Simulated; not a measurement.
# TaCdS3: one candidate structure

Where does TaCdS3 go from the start given, BaTiO3 type (P4/mmm, No. 123)?

Program: an electronic-structure code. Level of theory: DFT PBE, scalar-relativistic, plane waves, PAW. These are calculated values, not measurements.

3 further runs of the same task are left out: 3 set aside as unsound or not needed. Runs told in other sessions of the task aren't counted.

## Step 1: Starting point

Symmetry: P4/mmm, No. 123, tetragonal system. The conventional cell has a = 4.462 Å, b = 4.462 Å, c = 4.482 Å, α = 90.00°, β = 90.00°, γ = 90.00°. Ta (site symmetry 4/mmm) is surrounded by 12 S at 3.16 Å. Cd (site symmetry 4/mmm) is surrounded by 6 S at 2.23 to 2.24 Å. S (site symmetry 4/mmm) has 2 Cd at 2.24 Å and 4 Ta at 3.16 Å in its first shell of neighbours. S (site symmetry mmm) is surrounded by 2 Cd at 2.23 Å and 4 Ta at 3.16 Å.

Structure file:

```
Ta Cd S
1.0
     4.46213    0.00000    0.00000
     0.00000    4.46213    0.00000
     0.00000    0.00000    4.48243
Ta Cd S
1 1 3
Cartesian
  0.0000 0.0000 0.0000
  2.2311 2.2311 2.2412
  2.2311 2.2311 0.0000
  2.2311 0.0000 2.2412
  0.0000 2.2311 2.2412
```

## Step 2: Quick check of gap, pressure and forces

input.yaml

```yaml
crystal:
  lattice:
    - [4.4621286602, 0.0, 0.0]
    - [0.0, 4.4621286602, 0.0]
    - [0.0, 0.0, 4.4824323607]
  atoms:
    - { symbol: Ta, position: [0.0, 0.0, 0.0] }
    - { symbol: Cd, position: [0.5, 0.5, 0.5] }
    - { symbol: S, position: [0.5, 0.5, 0.0] }
    - { symbol: S, position: [0.5, 0.0, 0.5] }
    - { symbol: S, position: [0.0, 0.5, 0.5] }
basis:
  ecutwfc: 420
kpoints:
  mp_grid: { grid: [4, 4, 4] }
hamiltonian:
  xc: pbe
scf:
  occupations: { method: gaussian, width: 0.1 }
  lower_state_search: "off"
output:
  forces: true
  stress: true
  eigenvalues: true
```

Command:

```sh
$ dft run input.yaml --threads 1 --pin off --max-ram 2560MiB --backend cpu --events-out ev --progress --plain --runs-dir out
```

Log, cut to the lines that bear on the results:

```text
[...]
SCF converged after 7 iterations
Free energy (F): -20885.806924 eV
[...]
E sigma→0 (E₀):  -20885.797837 eV
Entropy (-TS):   -0.018173 eV (-3.635 meV/atom)
Fermi energy:    12.469156 eV
[...]
--- Forces (eV/Å), atoms counted from 1 ---
  atom   1  Ta    -0.00000000     0.00000000     0.00000000
  atom   2  Cd     0.00000000     0.00000000     0.00000000
  atom   3  S      0.00000000     0.00000000     0.00000000
  atom   4  S      0.00000000    -0.00000000     0.00000000
  atom   5  S      0.00000000    -0.00000000     0.00000000
[...]
--- Stress (GPa, compression-positive) ---
       24.641291       0.000000       0.000000
        0.000000      24.641291       0.000000
        0.000000       0.000000      23.397925
  P = ⅓ Tr σ = 24.2268 GPa (242.268 kbar)
--- Band table (eV; the first three rows and the last of 18) ---
[...]
```

It took 3 s on 1 thread of Oxide Virtual Turin-like (Zen 5), shared host; peak memory 0.42 GiB.

Read-out: pressure 24.2 GPa, largest force 0.00 eV/Å, gap on this mesh none (metal). With stress or forces this large, a rough relaxation on a coarse mesh goes ahead of the careful one.

## Step 3: Rough relaxation on the coarse mesh

input.yaml

```yaml
crystal:
  lattice:
    - [4.4621286602, 0.0, 0.0]
    - [0.0, 4.4621286602, 0.0]
    - [0.0, 0.0, 4.4824323607]
  atoms:
    - { symbol: Ta, position: [0.0, 0.0, 0.0], spin: 1.7 }
    - { symbol: Cd, position: [0.5, 0.5, 0.5] }
    - { symbol: S, position: [0.5, 0.5, 0.0], spin: -0.11 }
    - { symbol: S, position: [0.5, 0.0, 0.5], spin: -0.11 }
    - { symbol: S, position: [0.0, 0.5, 0.5], spin: -0.11 }
basis:
  ecutwfc: 420
kpoints:
  mp_grid: { grid: [4, 4, 4] }
hamiltonian:
  xc: pbe
scf:
  occupations: { method: gaussian, width: 0.1 }
  lower_state_search: "off"
output:
  forces: true
  stress: true
  eigenvalues: true
  populations: true
magnetization:
  spin_polarized: true
relax:
  adjacent_minimum: "off"
  f_tol: 0.04
  max_steps: 70
  cell: { stress_tol: 0.4 }
```

Command:

```sh
$ dft run input.yaml --threads 1 --pin off --max-ram 2560MiB --backend cpu --events-out ev --progress --plain --runs-dir out
```

Log:

```text
Warning: RAYON_NUM_THREADS=1 ignored (pool sized by the plan → 1); use --threads N
Engine: dft, x86_64-unknown-linux-gnu
Pseudopotentials: kind: paw
Pseudopotential: Ta, paw, valence charge 13, recommended cutoff 420 eV (normal), Ta.paw
Pseudopotential: Cd, paw, valence charge 20, recommended cutoff 420 eV (normal), Cd.paw
Pseudopotential: S, paw, valence charge 6, recommended cutoff 420 eV (normal), S.paw
Functional definition: PBE
  parameter kappa = 0.804
  parameter beta = 0.06672455060314922
  exchange = pbe_x(kappa = kappa, mu = beta*pi^2/3)
  correlation = pbe_c(beta = beta)
Crystal: 5 atoms, lattice volume = 89.248 Å³
Basis set: ecut = 420 eV, 1743 PW (Γ), exchange–correlation on 60×60×60 points (8 copies of the dense FFT grid, shifted against one another)
Bands: 32, of which v1, the nominal top of the filled ones, is band 26 counted from 1 (25 counted from 0)
Symmetry: 16 space group operations
Space group: P4/mmm (ITA 123), of the structure as read, at distance tolerance 4.5e-5 Å
Magnetic group: BNS 123.339 (UNI 999), of the structure as read, at distance tolerance 4.5e-5 Å
k-points: 18 of 64
Non-local potential: Ta, projectors of the file, l = 0: 3, l = 1: 2, l = 2: 2, l = 3: 1
Non-local potential: Cd, projectors of the file, l = 0: 3, l = 1: 2, l = 2: 2, l = 3: 1
Non-local potential: S, projectors of the file, l = 0: 2, l = 1: 2, l = 2: 2
PAW form: soft (Blöchl's): semilocal exchange-correlation on the pseudo side does not see the compensation charge
PAW one-centre angular grid: Ta, 590 points (default); XC on 64 Gauss nodes
PAW one-centre angular grid: Cd, 590 points (default); XC on 64 Gauss nodes
PAW one-centre angular grid: S, 110 points (default); XC on 64 Gauss nodes
Initial density: superposition of atomic densities (chi_scale 0.1, normalization cell, long waves kept (reshape's long-wave potential 0.00 eV rms))
Starting moments: Σ|m| = 2.03 μB on 4 of 5 sites
Initial wavefunctions: pseudopotential atomic-orbital guess
Functional: x = pbe(κ = 0.804, μ = 0.2195149727645171), c = pbe(β = 0.06672455060314922)
iter 1 solved again at ethr=1.73e-3 eV; its pass at ethr=3.10e-3 eV (dr2=8.80e-1 eV) is discarded
SCF iter   1: F=—  HF=-20885.778660 eV  |F-HF|=—  |Δ(HF+E_count)|=         —  Δρ=2.65e-2 (↑2.44e-2 ↓2.65e-2)  dr2=8.84e-1  dr2_m=3.76e-1  M=1.218 μB ∫|m|=1.631 μB  β_m=0.30  ethr=1.73e-3  ⟨swp⟩=1.0  Hψ=5958  notcnv=0
preconditioner: auto → Kerker (q_TF=auto, 2.485 Å⁻¹)  [metal: Δε(μ)=0.025 eV  Ē_g=8.736 eV  σ=0.100 eV  W_gap=0.14  n_scr=26 (ndim 8)  ℏωp=23.3 eV  f_vac=0.000  D(μ)=4.97/eV (n_scr^D=56)]
spin=Collinear: Kerker preconditioning applied to the charge; magnetization (m = ρ↑ − ρ↓) channel mixes plain (no charge-response kernel on spin).
SCF iter   2: F=—  HF=-20885.780238 eV  |F-HF|=—  |Δ(HF+E_count)|=   1.58e-3  Δρ=1.94e-2 (↑1.34e-2 ↓1.94e-2)  dr2=1.58e-1  dr2_m=1.66e-1  M=1.338 μB ∫|m|=1.777 μB  β_m=0.30  ethr=1.73e-3  ⟨swp⟩=1.5  Hψ=1234  notcnv=0
SCF iter   3: F=—  HF=-20885.815533 eV  |F-HF|=—  |Δ(HF+E_count)|=   3.53e-2  Δρ=1.39e-2 (↑9.61e-3 ↓1.39e-2)  dr2=8.92e-2  dr2_m=8.25e-2  M=1.410 μB ∫|m|=1.872 μB  β_m=0.30  ethr=3.10e-4  ⟨swp⟩=1.0  Hψ=1256  notcnv=0
SCF iter   4: F=—  HF=-20885.836876 eV  |F-HF|=—  |Δ(HF+E_count)|=   2.13e-2  Δρ=7.69e-3 (↑7.69e-3 ↓7.12e-3)  dr2=1.92e-3  dr2_m=4.42e-2  M=1.460 μB ∫|m|=1.950 μB  β_m=1.00  ethr=1.75e-4  ⟨swp⟩=2.0  Hψ=1968  notcnv=0
SCF iter   5: F=—  HF=-20885.883634 eV  |F-HF|=—  |Δ(HF+E_count)|=   4.68e-2  Δρ=2.73e-3 (↑2.73e-3 ↓2.15e-3)  dr2=2.52e-3  dr2_m=4.40e-3  M=1.575 μB ∫|m|=2.190 μB  β_m=1.00  ethr=3.77e-6  ⟨swp⟩=2.4  Hψ=2234  notcnv=0  defer=4
SCF iter   6: F=—  HF=-20885.894427 eV  |F-HF|=—  |Δ(HF+E_count)|=   1.08e-2  Δρ=1.62e-3 (↑1.62e-3 ↓1.28e-3)  dr2=7.91e-4  dr2_m=1.57e-3  M=1.608 μB ∫|m|=2.327 μB  β_m=1.00  ethr=3.77e-6  ⟨swp⟩=2.1  Hψ=2033  notcnv=0  defer=6
SCF iter   7: F=—  HF=-20885.897491 eV  |F-HF|=—  |Δ(HF+E_count)|=   3.06e-3  Δρ=8.50e-4 (↑8.50e-4 ↓6.93e-4)  dr2=2.24e-4  dr2_m=4.40e-4  M=1.616 μB ∫|m|=2.400 μB  β_m=1.00  ethr=1.55e-6  ⟨swp⟩=2.0  Hψ=1913  notcnv=0  defer=6
SCF iter   8: F=—  HF=-20885.898225 eV  |F-HF|=—  |Δ(HF+E_count)|=   7.34e-4  Δρ=5.03e-4 (↑5.03e-4 ↓3.08e-4)  dr2=1.65e-4  dr2_m=1.20e-4  M=1.618 μB ∫|m|=2.439 μB  β_m=0.30  ethr=4.40e-7  ⟨swp⟩=2.0  Hψ=1913  notcnv=0  defer=6
Mixer restart at iter 8: flushing history
spin-set hold released at iteration 8 (site moments contracting): the magnetisation degrees of freedom join the quasi-Newton model from the next iteration; the mixer history was flushed
SCF iter   9: F=—  HF=-20885.898262 eV  |F-HF|=—  |Δ(HF+E_count)|=   3.72e-5  Δρ=3.73e-4 (↑3.73e-4 ↓2.68e-4)  dr2=6.18e-5  dr2_m=7.55e-5  M=1.617 μB ∫|m|=2.443 μB  β_m=0.65  ethr=3.23e-7  ⟨swp⟩=1.2  Hψ=1156  notcnv=0  defer=6
SCF iter  10: F=—  HF=-20885.898391 eV  |F-HF|=—  |Δ(HF+E_count)|=   1.29e-4  Δρ=2.18e-4 (↑2.18e-4 ↓6.73e-5)  dr2=7.24e-5  dr2_m=1.50e-5  M=1.617 μB ∫|m|=2.461 μB  β_m=0.65  ethr=1.21e-7  ⟨swp⟩=2.0  Hψ=1805  notcnv=0  defer=6
SCF iter  11: F=—  HF=-20885.898340 eV  |F-HF|=—  |Δ(HF+E_count)|=   5.04e-5  Δρ=9.26e-5 (↑9.26e-5 ↓6.03e-5)  dr2=5.35e-6  dr2_m=4.24e-6  M=1.615 μB ∫|m|=2.462 μB  β_m=0.83  ethr=1.21e-7  ⟨swp⟩=1.4  Hψ=1182  notcnv=0  defer=6
SCF iter  12: F=—  HF=-20885.898348 eV  |F-HF|=—  |Δ(HF+E_count)|=   7.98e-6  Δρ=1.50e-5 (↑1.50e-5 ↓1.33e-5)  dr2=2.71e-7  dr2_m=8.39e-8  M=1.614 μB ∫|m|=2.467 μB  β_m=0.77  ethr=1.05e-8  ⟨swp⟩=2.1  Hψ=1901  notcnv=0  defer=8
iter 13 did not close the SCF: its close was put off for a magnetic moment that had not settled (scf_convergence_deferred on its scf_iter line)
SCF iter  13: F=-20885.898348 eV  HF=-20885.898348 eV  |F-HF|=1.09e-11  |Δ(HF+E_count)|=   8.23e-8  Δρ=3.43e-6 (↑3.43e-6 ↓3.02e-6)  dr2=1.69e-8  dr2_m=3.56e-9  M=1.614 μB ∫|m|=2.468 μB  β_m=0.79  ethr=1.96e-10  ⟨swp⟩=6.0  Hψ=4552  notcnv=0
iter 14 did not close the SCF: its close was put off until two iterations running show no level that it waits for move by more than its bar (scf_convergence_deferred on its scf_iter line)
SCF iter  14: F=-20885.898348 eV  HF=-20885.898348 eV  |F-HF|=5.17e-10  |Δ(HF+E_count)|=   8.17e-9  Δρ=1.71e-6 (↑1.71e-6 ↓1.10e-6)  dr2=3.80e-9  dr2_m=7.84e-10  M=1.614 μB ∫|m|=2.468 μB  β_m=0.90  ethr=3.31e-11  ⟨swp⟩=1.5  Hψ=3281  notcnv=0
SCF iter  15: F=-20885.898348 eV  HF=-20885.898348 eV  |F-HF|=6.55e-11  |Δ(HF+E_count)|=   3.05e-9  Δρ=3.07e-7 (↑3.07e-7 ↓1.81e-7)  dr2=1.23e-10  dr2_m=1.70e-11  M=1.614 μB ∫|m|=2.468 μB  ethr=7.46e-12  ⟨swp⟩=1.4  Hψ=3163  notcnv=0
SCF 1 converged in 15 iterations: F = -20885.898348 eV  dr2 = 1.23e-10
relax step   1: F+E_penalty+E_count = -20885.89834842 eV  Δ(F+E_penalty+E_count) = +0.000e0 eV  max|allowed force component| = 1.191e-29 eV/Å  Δτ_max = 0.0000 Å  P = +26.395 GPa  Ω = 89.248 Å³  (15 SCF iters, dr2 threshold 1.00e-7 eV, accepted)
[... 22 lines left out ...]
relax step   2: F+E_penalty+E_count = -20887.23404491 eV  Δ(F+E_penalty+E_count) = -1.336e0 eV  max|allowed force component| = 7.194e-28 eV/Å  Δτ_max = 0.0000 Å  P = +7.527 GPa  Ω = 102.770 Å³  energy of the carried Pulay correction = -3.072e-3 eV  (11 SCF iters, dr2 threshold 5.00e-7 eV, accepted)
[... 15 lines left out ...]
relax step   3: F+E_penalty+E_count = -20887.42455161 eV  Δ(F+E_penalty+E_count) = -1.905e-1 eV  max|allowed force component| = 1.578e-30 eV/Å  Δτ_max = 0.0000 Å  P = +2.081 GPa  Ω = 109.367 Å³  energy of the carried Pulay correction = -4.420e-3 eV  (8 SCF iters, dr2 threshold 5.00e-7 eV, accepted)
[... 14 lines left out ...]
relax step   4: F+E_penalty+E_count = -20887.44409092 eV  Δ(F+E_penalty+E_count) = -1.954e-2 eV  max|allowed force component| = 3.021e-29 eV/Å  Δτ_max = 0.0000 Å  P = +0.294 GPa  Ω = 112.116 Å³  energy of the carried Pulay correction = -4.957e-3 eV  (7 SCF iters, dr2 threshold 5.00e-7 eV, accepted)
[... 12 lines left out ...]
relax step   5: F+E_penalty+E_count = -20887.45061092 eV  Δ(F+E_penalty+E_count) = -6.520e-3 eV  max|allowed force component| = 1.010e-29 eV/Å  Δτ_max = 0.0000 Å  P = +0.352 GPa  Ω = 112.116 Å³  stress off target by 3.81e-1 GPa  SCF on the basis re-selected at this cell (its energy is not comparable with the rows above)  (6 SCF iters)
basis re-selected at this cell: Δ(F+E_penalty+E_count) = -6.520e-3 eV, ΔP = +0.058 GPa vs the last step (what re-selecting the basis moved, of the pressure what is left beyond the Pulay correction that the steps carried, after the strain that the cell walked since its last selection, with what the two solves' SCF thresholds leave and, on support functions, any second-order correction that the steps lacked; it is no measure of the basis error at this ecutwfc). The dense FFT grid was sized anew with the basis: this SCF ran on 36×36×36 points, the steps before it on 30×30×30, so part of this shift can come from that change (see relax.cell in the input reference). This SCF's stress stands 3.81e-1 GPa from its target on what of the cell is left free (relax.cell.stress_tol is 4.00e-1 GPa) and its largest allowed force component is 1.01e-29 eV/Å (relax.f_tol is 4.00e-2 eV/Å): within both
SCF converged after 6 iterations
Magnetization: 1.3153 μB (26.1576 up, 24.8424 down)
Absolute magnetization: 3.3228 μB (∫|ρ↑−ρ↓|, with the PAW one-centre terms)
Spin contamination: 0.5244 ħ² per cell (⟨S²⟩ above its minimum at these occupations)
Per-site moments (μB) at R_I (Å): [(1.9165704010634208, 1.4061188538994658), (-0.027402054404181746, 0.9942761767465685), (-0.24005907444620406, 0.9950311795065025), (-0.24057139731302296, 0.9942761767465685), (-0.2405713973130232, 0.9942761767465685)]
Free energy (F): -20887.450611 eV
Harris-Foulkes:  -20887.450611 eV  (|F-HF|=3.89e-10)
Internal energy: -20887.434191 eV  (E = F + TS)
E sigma→0 (E₀):  -20887.442401 eV
Entropy (-TS):   -0.016420 eV (-3.284 meV/atom)
Fermi energy:    8.532118 eV
--- Per-component energies (eV) ---
  E_band       = -703.260118
  E_kinetic    = 1182.891562
  E_local      = -5435.328625  (includes V_loc(G=0)·N_el)
  E_nonlocal   = 132.480781
  E_hartree    = 2380.641372
  E_xc         = -681.388942
  E_vxc        = -681.327891  (∫ρ·V_xc dr)
  E_paw        = -14277.932581  (= ΣΔE_a)
  E_vpaw       = -663.258712  (= ΣTr[D̂ρ^β])
  E_aug_tail   = 0.000182  (compensation charges beyond the density's cutoff)
  E_ewald      = -4188.797940
  E_smearing   = -0.016420  (= −TS)
  E_closure    = 0.000000  (closes the sum)
  Σ components = -20887.450611   (vs F -20887.450611, Δ=0.00e0)
--- Forces (eV/Å), atoms counted from 1 ---
  atom   1  Ta     0.00000000     0.00000000     0.00000000
  atom   2  Cd    -0.00000000    -0.00000000     0.00000000
  atom   3  S      0.00000000     0.00000000     0.00000000
  atom   4  S      0.00000000     0.00000000     0.00000000
  atom   5  S     -0.00000000     0.00000000     0.00000000
  max |Σ_I F_I| component: 1.30e-29 eV/Å
--- Stress (GPa, compression-positive) ---
        0.380951       0.000000       0.000000
        0.000000       0.380951       0.000000
        0.000000       0.000000       0.294472
  P = ⅓ Tr σ = 0.3521 GPa (3.521 kbar)
--- Band table (eV; the first three rows and the last of 36) ---
  k-point 0 ↑: bands = ["-93.5677", "-61.4057", "-54.6474", "-54.6474", "-54.6466", "-27.8979", "-27.8975", "-27.8975", "-4.9748", "-3.6299", "-3.6267", "0.3700", "0.3712", "0.3712", "1.5357", "1.5392", "4.1088", "4.1096", "4.1096", "7.1652", "7.4352", "7.4356", "7.4356", "7.8238", "7.8267", "7.8357", "7.8357", "7.8375", "8.1331", "8.1331", "8.1339", "11.0156"]
[... 3 lines left out ...]
--- Relaxed structure (4 steps of the walk, 4 accepted, 1 SCFs on fresh bases) ---
  F+E_penalty+E_count = -20887.45061092 eV   max|allowed force component| = 1.010e-29 eV/Å   (the final SCF, on the basis selected at the relaxed cell)
  cell:  # Å, volume = 112.1163 Å³
    - [4.82073297816518, 4.6152423230057784e-33, 0.0]
    - [1.1538105807514446e-33, 4.82073297816518, 0.0]
    - [0.0, 0.0, 4.824393597607285]
  atoms:
    - { symbol: Ta, position: [2.528162015271361e-35, -1.1354705650031904e-35, 0.0] }
    - { symbol: Cd, position: [0.5, 0.5, 0.5] }
    - { symbol: S, position: [0.5, 0.5, 0.0] }
    - { symbol: S, position: [0.5, 1.0331512370260108e-35, 0.5] }
    - { symbol: S, position: [3.711314862364855e-36, 0.5, 0.5] }
--- Löwdin populations: 5 sites ---
  site symbol       q [e]    m [muB]
     0     Ta     12.1019     2.3872
     1     Cd     18.5743    -0.0134
     2      S      6.6582    -0.3622
     3      S      6.6580    -0.3633
     4      S      6.6580    -0.3633
  spilling = 0.006854 (of n_electrons = 51.000000)
```

Run time: 31 s. Hardware: 1 thread of Oxide Virtual Turin-like (Zen 5), shared host; peak memory 0.51 GiB.

Step by step:

| step | E - E(step 1) (eV/cell) | largest force component (eV/Å) | pressure (GPa) | volume (Å³) |
| --- | --- | --- | --- | --- |
| 1 | 0.0000 | 0.0000 | 26.39 | 89.25 |
| 2 | -1.3357 | 0.0000 | 7.53 | 102.77 |
| 3 | -1.5262 | 0.0000 | 2.08 | 109.37 |
| 4 | -1.5457 | 0.0000 | 0.29 | 112.12 |
| 5 | -1.5523 | 0.0000 | 0.35 | 112.12 |

Step 1 is the start. Step 5 repeats the geometry before it on a plane-wave basis chosen anew for that cell, so its energy need not be comparable with the rows above.

|  | before | after | change |
| --- | --- | --- | --- |
| a (Å) | 4.462 | 4.821 | +8.0 % |
| b (Å) | 4.462 | 4.821 | +8.0 % |
| c (Å) | 4.482 | 4.824 | +7.6 % |
| volume (Å³/atom) | 17.85 | 22.42 | +25.6 % |
| shortest distance (Å) | 2.231 | 2.410 | +8.0 % |
| space group (0.01 Å) | P4/mmm | Pm-3m | changed |

Forces and stress were held to the start's 16 operations: a distortion of lower symmetry was not tested.

Per atom:

| atom | moment in the atom's sphere (μB) | Löwdin electrons |
| --- | --- | --- |
| Ta1 | 1.92 | 12.10 |
| Cd2 | -0.03 | 18.57 |
| S3 | -0.24 | 6.66 |
| S4 | -0.24 | 6.66 |
| S5 | -0.24 | 6.66 |

The Löwdin counts miss 0.35 of the 51 electrons, which the atomic orbitals do not span, so they are no charges.

## Step 4: The relaxation

input.yaml

```yaml
crystal:
  lattice:
    - [4.8219531846, 0.0, 0.0]
    - [0.0, 4.8219531846, 0.0]
    - [0.0, 0.0, 4.8219531846]
  atoms:
    - { symbol: Ta, position: [0.0, 0.0, 0.0], spin: 2.11 }
    - { symbol: Cd, position: [0.5, 0.5, 0.5] }
    - { symbol: S, position: [0.5, 0.5, 0.0], spin: -0.26 }
    - { symbol: S, position: [0.5, 0.0, 0.5], spin: -0.26 }
    - { symbol: S, position: [0.0, 0.5, 0.5], spin: -0.26 }
basis:
  ecutwfc: 420
kpoints:
  mp_grid: { grid: [8, 8, 8] }
hamiltonian:
  xc: pbe
scf:
  occupations: { method: gaussian, width: 0.1 }
output:
  forces: true
  stress: true
  eigenvalues: true
  populations: true
magnetization:
  spin_polarized: true
relax:
  adjacent_minimum: "off"
  f_tol: 0.01
  max_steps: 80
  cell: { stress_tol: 0.05 }
```

Command:

```sh
$ dft run input.yaml --threads 1 --pin off --max-ram 2560MiB --backend cpu --events-out ev --progress --plain --runs-dir out
```

Log, cut to the lines that bear on the results:

```text
Warning: RAYON_NUM_THREADS=1 ignored (pool sized by the plan → 1); use --threads N
[...]
Pseudopotentials: kind: paw
Pseudopotential: Ta, paw, valence charge 13, recommended cutoff 420 eV (normal), Ta.paw
Pseudopotential: Cd, paw, valence charge 20, recommended cutoff 420 eV (normal), Cd.paw
Pseudopotential: S, paw, valence charge 6, recommended cutoff 420 eV (normal), S.paw
Functional definition: PBE
[...]
Crystal: 5 atoms, lattice volume = 112.116 Å³
Basis set: ecut = 420 eV, 2109 PW (Γ), exchange–correlation on 72×72×72 points (8 copies of the dense FFT grid, shifted against one another)
Bands: 33, of which v1, the nominal top of the filled ones, is band 26 counted from 1 (25 counted from 0)
Symmetry: 48 space group operations
Space group: Pm-3m (ITA 221), of the structure as read, at distance tolerance 4.8e-5 Å
[...]
--- Relaxed structure (2 steps of the walk, 2 accepted, 1 SCFs on fresh bases) ---
  F+E_penalty+E_count = -20887.49321064 eV   max|allowed force component| = 3.716e-29 eV/Å   (the final SCF, on the basis selected at the relaxed cell)
  cell:  # Å, volume = 111.8432 Å³
    - [4.8180333804509905, -1.2839532962581572e-34, 1.6049416203226965e-35]
    - [-1.6049416203226964e-34, 4.8180333804509905, 0.0]
    - [3.209883240645393e-35, 0.0, 4.8180333804509905]
  atoms:
    - { symbol: Ta, position: [1.3729673288771903e-36, -1.8202218375265782e-38, -1.6642028228814429e-37] }
    - { symbol: Cd, position: [0.5, 0.5, 0.5] }
    - { symbol: S, position: [0.5, 0.5, 2.860348601827471e-38] }
    - { symbol: S, position: [0.5, -5.200633821503035e-39, 0.5] }
    - { symbol: S, position: [-8.321014114407595e-38, 0.5, 0.5] }
--- Löwdin populations: 5 sites ---
  site symbol       q [e]    m [muB]
     0     Ta     12.1157     2.4878
     1     Cd     18.5662     0.0099
     2      S      6.6546    -0.2744
     3      S      6.6546    -0.2744
     4      S      6.6546    -0.2744
  spilling = 0.006949 (of n_electrons = 51.000000)
```

Run time: 40 s. Hardware: 1 thread of Oxide Virtual Turin-like (Zen 5), shared host; peak memory 0.59 GiB.

The steps of the relaxation:

| step | energy from step 1 (eV/cell) | largest force component (eV/Å) | pressure (GPa) | volume (Å³) |
| --- | --- | --- | --- | --- |
| 1 | 0.0000 | 0.0000 | -0.18 | 112.12 |
| 2 | -0.0002 | 0.0000 | -0.02 | 111.84 |
| 3 | -0.0002 | 0.0000 | -0.02 | 111.84 |

Step 1 is the start. Step 3 repeats the geometry before it on a plane-wave basis chosen anew for that cell, so its energy need not be comparable with the rows above.

|  | before | after | change |
| --- | --- | --- | --- |
| a (Å) | 4.822 | 4.818 | -0.1 % |
| b (Å) | 4.822 | 4.818 | -0.1 % |
| c (Å) | 4.822 | 4.818 | -0.1 % |
| volume (Å³/atom) | 22.42 | 22.37 | -0.2 % |
| shortest distance (Å) | 2.411 | 2.409 | -0.1 % |
| space group (0.01 Å) | Pm-3m | Pm-3m | same |

Forces and stress were held to the start's 48 operations: a distortion of lower symmetry was not tested.

Site by site:

| atom | moment in the atom's sphere (μB) | Löwdin electrons |
| --- | --- | --- |
| Ta1 | 1.98 | 12.12 |
| Cd2 | 0.00 | 18.57 |
| S3 | -0.18 | 6.65 |
| S4 | -0.18 | 6.65 |
| S5 | -0.18 | 6.65 |

The Löwdin counts miss 0.35 of the 51 electrons, which the atomic orbitals do not span, so they are no charges.

(Continued in part 2 of 2.)
